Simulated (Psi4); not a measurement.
**SiNH2F2 (SMILES [NH][SiH](F)F) at UHF/3-21G**

Aim: the vertical electron affinity of SiNH2F2 at UHF/3-21G, from 2 runs. 

The results are computed with Psi4 1.11.

1 further run of the same task is left out (set aside as unsound or not needed).

### Step 1. The molecule

SiNH2F2 has 6 atoms, charge 0, and is taken as a doublet. As SMILES, `[NH][SiH](F)F`. The shape is that of a PBE0-D4/def2-TZVP optimisation. This is one conformer, not always the lowest.

Bond lengths: N1–Si2 1.727 Å, Si2–F3 1.580 Å, Si2–F4 1.587 Å, N1–H5 1.021 Å, Si2–H6 1.473 Å. Angles: N1–Si2–F3 107.9°, N1–Si2–F4 114.0°, F3–Si2–F4 106.4°, N1–Si2–H6 109.2°, F3–Si2–H6 109.9°, F4–Si2–H6 109.3°, Si2–N1–H5 116.5°.

### Step 2. The energy at UHF/3-21G

File f2h2nsi.xyz:

```xyz
6
F2H2NSi
N     -0.025400     1.001700    -0.903700
Si     0.188000    -0.244900     0.273000
F      1.578700    -0.941400    -0.004700
F     -0.908600    -1.390200     0.207400
H     -0.977800     1.156700    -1.236500
H      0.187200     0.354100     1.618300
```

File job.py:

```python
import psi4

psi4.set_memory('2200 MB')
psi4.set_num_threads(1)
psi4.core.set_output_file('output.dat', False)

with open('f2h2nsi.xyz') as f:
    atoms = ''.join(f.readlines()[2:])
geom = psi4.geometry('0 2\n' + atoms + 'symmetry c1\nno_reorient\nno_com')

psi4.set_options({
    'basis': '3-21G',
    'reference': 'uhf',
    'puream': True,
    'e_convergence': 1e-09,
    'd_convergence': 1e-08,
    'scf_type': 'pk',
    'maxiter': 100,
})

e_tot, wfn = psi4.energy('scf', return_wfn=True)
print(f'scf energy: {e_tot:.10f} Eh')
for k, v in sorted(psi4.core.scalar_variables().items()):
    print(f'{k:45s} {v:18.10f}')
```

The run is started by

```console
$ python job.py
```

output.dat:

```text
[...]
  Running in c1 symmetry.
[...]
  Nuclear repulsion =  175.745953143268281
[...]
  Multiplicity = 2
[...]
  Nalpha       = 21
  Nbeta        = 20
[...]
    Number of basis functions: 44
[...]
   @UHF iter   1:  -540.49452060065551   -1.09729e+00   1.01099e-02 ADIIS/DIIS
[...]
   @UHF iter  17:  -540.60595041629472   -2.61480e-12   9.57215e-09 DIIS
[...]
   @S^2 Observed:                7.559990841E-01
[...]
    Orbital Energies [Eh]
    ---------------------
    Alpha Occupied:
       1A    -68.434049     2A    -26.165722     3A    -26.156947
       4A    -15.534200     5A     -6.229837     6A     -4.327191
       7A     -4.326784     8A     -4.326150     9A     -1.606138
      10A     -1.581146    11A     -1.194408    12A     -0.792183
      13A     -0.701293    14A     -0.696872    15A     -0.687380
      16A     -0.643312    17A     -0.633238    18A     -0.624245
      19A     -0.571070    20A     -0.517755    21A     -0.486960
    Alpha Virtual:
      22A      0.198430    23A      0.216454    24A      0.229856
      25A      0.299093    26A      0.326246    27A      0.401922
[...]
  @UHF Final Energy:  -540.60595041629472
   => Energetics <=
    Nuclear Repulsion Energy =            175.7459531432682809
    One-Electron Energy =               -1101.0086439166950640
    Two-Electron Energy =                 384.6567403571320938
    Total Energy =                       -540.6059504162947178
  UHF NO Occupations:
  HONO-2 :   19  A 1.9990609
  HONO-1 :   20  A 1.9984878
[...]
 Multipole Moments:
 ------------------------------------------------------------------------------------
     Multipole            Electronic (a.u.)      Nuclear  (a.u.)        Total (a.u.)
 ------------------------------------------------------------------------------------
 L = 1.  Multiply by 2.5417464519 to convert [e a0] to [Debye]
 Dipole X            :        -15.3967895           14.5404977           -0.8562919
 Dipole Y            :         30.5300362          -30.0283151            0.5017211
 Dipole Z            :          0.7875991           -0.5627604            0.2248386
 Magnitude           :                                                    1.0176012
[...]
```

Standard output:

```text
scf energy: -540.6059504163 Eh
CURRENT ENERGY                                   -540.6059504163
CURRENT REFERENCE ENERGY                         -540.6059504163
DD SOLVATION ENERGY                                 0.0000000000
HF KINETIC ENERGY                                 539.4624008610
HF POTENTIAL ENERGY                             -1080.0683512773
HF TOTAL ENERGY                                  -540.6059504163
HF VIRIAL RATIO                                     2.0021197947
NUCLEAR REPULSION ENERGY                          175.7459531433
ONE-ELECTRON ENERGY                             -1101.0086439167
PCM POLARIZATION ENERGY                             0.0000000000
PE ENERGY                                           0.0000000000
SCF ITERATION ENERGY                             -540.6059504163
SCF ITERATIONS                                     17.0000000000
SCF TOTAL ENERGY                                 -540.6059504163
TWO-ELECTRON ENERGY                               384.6567403571
```

It took 2.2 s on 1 thread of AMD EPYC 7R43 (Zen 3), shared host; peak memory 0.18 GiB.

### Step 3. The singlet anion: energy and forces at HF/3-21G

File input.json:

```json
{
  "schema_name": "qcschema_input",
  "schema_version": 1,
  "molecule": {
    "schema_name": "qcschema_molecule",
    "schema_version": 2,
    "symbols": ["N", "Si", "F", "F", "H", "H"],
    "geometry": [-0.04799904, 1.89293866, -1.7077455, 0.35526851, -0.46279393, 0.51589523, 2.98331063, -1.77898817, -0.00888171, -1.71700516, -2.62709726, 0.3919292, -1.8477742, 2.18584621, -2.33664635, 0.35375673, 0.66915202, 3.05814379],
    "molecular_charge": -1,
    "molecular_multiplicity": 1,
    "fix_symmetry": "c1",
    "fix_com": true,
    "fix_orientation": true
  },
  "driver": "gradient",
  "model": {
    "method": "hf",
    "basis": "3-21G"
  },
  "keywords": {
    "reference": "rhf",
    "puream": true,
    "e_convergence": 1e-09,
    "d_convergence": 1e-08,
    "scf_type": "pk"
  }
}
```

The run is started by

```console
$ psi4 --qcschema input.json -n 1 --memory 2200MB
```

stdout:

```text
[...]
  Running in c1 symmetry.
[...]
  Nuclear repulsion =  175.745953263484182
[...]
  Multiplicity = 1
[...]
  Nalpha       = 21
  Nbeta        = 21
[...]
    Number of basis functions: 44
[...]
   @RHF iter   1:  -540.40984844417630   -1.01262e+00   1.48137e-02 ADIIS/DIIS
[...]
   @RHF iter  12:  -540.59259523439709   -3.52429e-12   4.56108e-09 DIIS
[...]
    Orbital Energies [Eh]
    ---------------------
    Doubly Occupied:
       1A    -68.162439     2A    -25.937350     3A    -25.931869
       4A    -15.121292     5A     -5.957108     6A     -4.054846
       7A     -4.053828     8A     -4.052411     9A     -1.383393
      10A     -1.360446    11A     -0.770872    12A     -0.555814
      13A     -0.477213    14A     -0.471917    15A     -0.454074
      16A     -0.423891    17A     -0.414294    18A     -0.348899
      19A     -0.261267    20A     -0.102694    21A     -0.068264
[...]
  @RHF Final Energy:  -540.59259523439709
   => Energetics <=
    Nuclear Repulsion Energy =            175.7459532634841821
    One-Electron Energy =               -1111.9487347759313707
    Two-Electron Energy =                 395.6101862780501506
    Total Energy =                       -540.5925952343970948
[...]
 Multipole Moments:
 ------------------------------------------------------------------------------------
     Multipole            Electronic (a.u.)      Nuclear  (a.u.)        Total (a.u.)
 ------------------------------------------------------------------------------------
 L = 1.  Multiply by 2.5417464519 to convert [e a0] to [Debye]
 Dipole X            :        -15.2411466           14.5404976           -0.7006490
 Dipole Y            :         29.4696253          -30.0283150           -0.5586897
 Dipole Z            :          1.7008286           -0.5627604            1.1380681
 Magnitude           :                                                    1.4485311
[...]
  -Total Gradient:
     Atom            X                  Y                   Z
    ------   -----------------  -----------------  -----------------
       1       -0.003727585440     0.032603322779    -0.025015429071
       2        0.027956967206    -0.132574751704     0.066333377652
       3       -0.040112020882     0.033817261723    -0.008853837197
       4        0.023378013404     0.044080767630    -0.012705517049
       5       -0.000468437079     0.000055633537     0.001483608788
       6       -0.007026937208     0.022017766034    -0.021242203123
[...]
```

The result, in JSON:

```text
{
 "driver": "gradient",
 "model": {
  "method": "hf",
  "basis": "3-21G"
 },
 "success": true,
 "return_result": [-0.0037275854403621134, 0.032603322779277966, -0.025015429070511866, 0.027956967206374903, -0.13257475170432287, 0.06633337765159597, -0.0401120208815996, 0.03381726172290046, -0.008853837197352332, 0.02337801340424317, 0.04408076763049104, -0.01270551704916745, -0.00046843707903121423, 5.5633537455669624e-05, 0.0014836087881684445, -0.007026937208077564, 0.022017766033571015, -0.021242203122653416],
 "properties": {
  "calcinfo_nbasis": 44,
  "calcinfo_nmo": 44,
  "calcinfo_nalpha": 21,
  "calcinfo_nbeta": 21,
  "calcinfo_natom": 6,
  "nuclear_repulsion_energy": 175.74595326348418,
  "return_energy": -540.5925952343971,
  "return_gradient": [-0.0037275854403621134, 0.032603322779277966, -0.025015429070511866, 0.027956967206374903, -0.13257475170432287, 0.06633337765159597, -0.0401120208815996, 0.03381726172290046, -0.008853837197352332, 0.02337801340424317, 0.04408076763049104, -0.01270551704916745, -0.00046843707903121423, 5.5633537455669624e-05, 0.0014836087881684445, -0.007026937208077564, 0.022017766033571015, -0.021242203122653416],
  "scf_one_electron_energy": -1111.9487347759314,
  "scf_two_electron_energy": 395.61018627805015,
  "scf_dipole_moment": [-0.7006489743362927, -0.5586896940121981, 1.1380681286741479],
  "scf_total_energy": -540.5925952343971,
  "scf_total_gradient": [-0.0037275854403621134, 0.032603322779277966, -0.025015429070511866, 0.027956967206374903, -0.13257475170432287, 0.06633337765159597, -0.0401120208815996, 0.03381726172290046, -0.008853837197352332, 0.02337801340424317, 0.04408076763049104, -0.01270551704916745, -0.00046843707903121423, 5.5633537455669624e-05, 0.0014836087881684445, -0.007026937208077564, 0.022017766033571015, -0.021242203122653416],
  "scf_iterations": 12
 }
}
```

It took 2.4 s on 1 thread of AMD EPYC 7R43 (Zen 3), shared host; peak memory 0.18 GiB.

### Step 4. What came out

At UHF/3-21G:

| quantity | value |
| --- | --- |
| doublet SiNH2F2: total energy | -540.60595 Eh |
| doublet SiNH2F2: dipole moment | 2.59 D |
| doublet SiNH2F2: HOMO energy (highest over α and β) | -12.02 eV |
| doublet SiNH2F2: LUMO energy (lowest over α and β) | 1.93 eV |
| doublet SiNH2F2: ⟨S²⟩ | 0.756 |
| singlet anion: total energy | -540.59260 Eh |
| singlet anion: HOMO energy | -1.86 eV |
| singlet anion: LUMO energy | 11.71 eV |
| singlet anion: HOMO–LUMO gap (to an unbound level, set by the basis) | 13.57 eV |
| singlet anion: largest force on an atom | 7.757 eV/Å |
| vertical electron affinity (to the singlet anion) | -0.363 eV |

In words: The anion lies 0.36 eV (35.1 kJ/mol) above the neutral: the electron isn't bound at this level, and such a value depends on the basis. Without diffuse functions anions come out too high. Hartree–Fock misses the correlation that binds many anions.
